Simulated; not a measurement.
# Hf3N2: the cost of one run

Program: an electronic-structure code. Level of theory: DFT PBE, scalar-relativistic, plane waves, PAW. These are calculated values, not measurements.

## Step 1: Starting point

It takes space group R-3m (No. 166, trigonal). The conventional cell has a = 3.199 Å, b = 3.199 Å, c = 23.265 Å, α = 90.00°, β = 90.00°, γ = 120.00°. Hf (site symmetry 3m) has 3 N at 2.29 Å in its first shell of neighbours. Hf (site symmetry -3m) has 6 N at 2.24 Å in its first shell of neighbours. N (site symmetry 3m) is surrounded by 6 Hf at 2.24 to 2.29 Å.

Coordinates:

```cif
data_structure
_symmetry_space_group_name_H-M 'R-3m:H'
_symmetry_Int_Tables_number 166
_cell_length_a 3.1989
_cell_length_b 3.1989
_cell_length_c 23.2645
_cell_angle_alpha 90.000
_cell_angle_beta 90.000
_cell_angle_gamma 120.000
_cell_volume 206.16
loop_
_atom_site_label
_atom_site_type_symbol
_atom_site_symmetry_multiplicity
_atom_site_Wyckoff_symbol
_atom_site_fract_x
_atom_site_fract_y
_atom_site_fract_z
_atom_site_occupancy
Hf1 Hf 6 c 0.66667 0.33333 0.11275 1
Hf2 Hf 3 a 0.00000 0.00000 0.00000 1
N1 N 6 c 0.33333 0.66667 0.27858 1
```

The runs take a perfect supercell of 30 atoms; the defect goes to fractional position (0.250, 0.583, 0.500).

## Step 2: The perfect supercell

File input.yaml:

```yaml
crystal:
  lattice:
    - [6.397704, 0.0, 0.0]
    - [-1.599426, -0.923429, -7.754843]
    - [-1.599426, 8.310861, -1.0e-06]
  atoms:
    - { symbol: Hf, position: [0.350485, 0.661745, 0.740194] }
    - { symbol: Hf, position: [0.017151, 0.661743, 0.40686] }
    - { symbol: Hf, position: [0.683818, 0.661744, 0.073527] }
    - { symbol: Hf, position: [0.850485, 0.661745, 0.740194] }
    - { symbol: Hf, position: [0.517151, 0.661743, 0.40686] }
    - { symbol: Hf, position: [0.183818, 0.661744, 0.073527] }
    - { symbol: Hf, position: [0.816182, 0.338256, 0.926473] }
    - { symbol: Hf, position: [0.482849, 0.338257, 0.59314] }
    - { symbol: Hf, position: [0.149515, 0.338255, 0.259806] }
    - { symbol: Hf, position: [0.316182, 0.338256, 0.926473] }
    - { symbol: Hf, position: [0.982849, 0.338257, 0.59314] }
    - { symbol: Hf, position: [0.649515, 0.338255, 0.259806] }
    - { symbol: Hf, position: [0.0, 0.0, 0.0] }
    - { symbol: Hf, position: [0.666667, 1.0e-06, 0.666667] }
    - { symbol: Hf, position: [0.333333, 0.999999, 0.333333] }
    - { symbol: Hf, position: [0.5, 0.0, 0.0] }
    - { symbol: Hf, position: [0.166667, 1.0e-06, 0.666667] }
    - { symbol: Hf, position: [0.833333, 0.999999, 0.333333] }
    - { symbol: "N", position: [0.49007, 0.164252, 0.796028] }
    - { symbol: "N", position: [0.156737, 0.164253, 0.462695] }
    - { symbol: "N", position: [0.823403, 0.164251, 0.129361] }
    - { symbol: "N", position: [0.99007, 0.164252, 0.796028] }
    - { symbol: "N", position: [0.656737, 0.164253, 0.462695] }
    - { symbol: "N", position: [0.323403, 0.164251, 0.129361] }
    - { symbol: "N", position: [0.676597, 0.835749, 0.870639] }
    - { symbol: "N", position: [0.343263, 0.835747, 0.537305] }
    - { symbol: "N", position: [0.00993, 0.835748, 0.203972] }
    - { symbol: "N", position: [0.176597, 0.835749, 0.870639] }
    - { symbol: "N", position: [0.843263, 0.835747, 0.537305] }
    - { symbol: "N", position: [0.50993, 0.835748, 0.203972] }
basis:
  ecutwfc: 420
  fft_grid_basis: typed
kpoints:
  mp_grid: { grid: [2, 2, 2] }
hamiltonian:
  xc: pbe
  pseudopotentials: { kind: paw }
scf:
  occupations: { method: gaussian, width: 0.05 }
output:
  forces: true
  stress: false
  eigenvalues: true
  bader: false
  write_density: true
  volumetric_format: npy
```

Started as:

```console
> dft run input.yaml --threads 4 --pin off --max-ram 10240MiB --backend cpu --events-out ev --progress --plain --runs-dir out
```

**Question.** How long does this run take on 4 threads of Arm Neoverse V1, shared host, and how much memory does it need?

About 28 s, with a peak of 2.7 GiB.
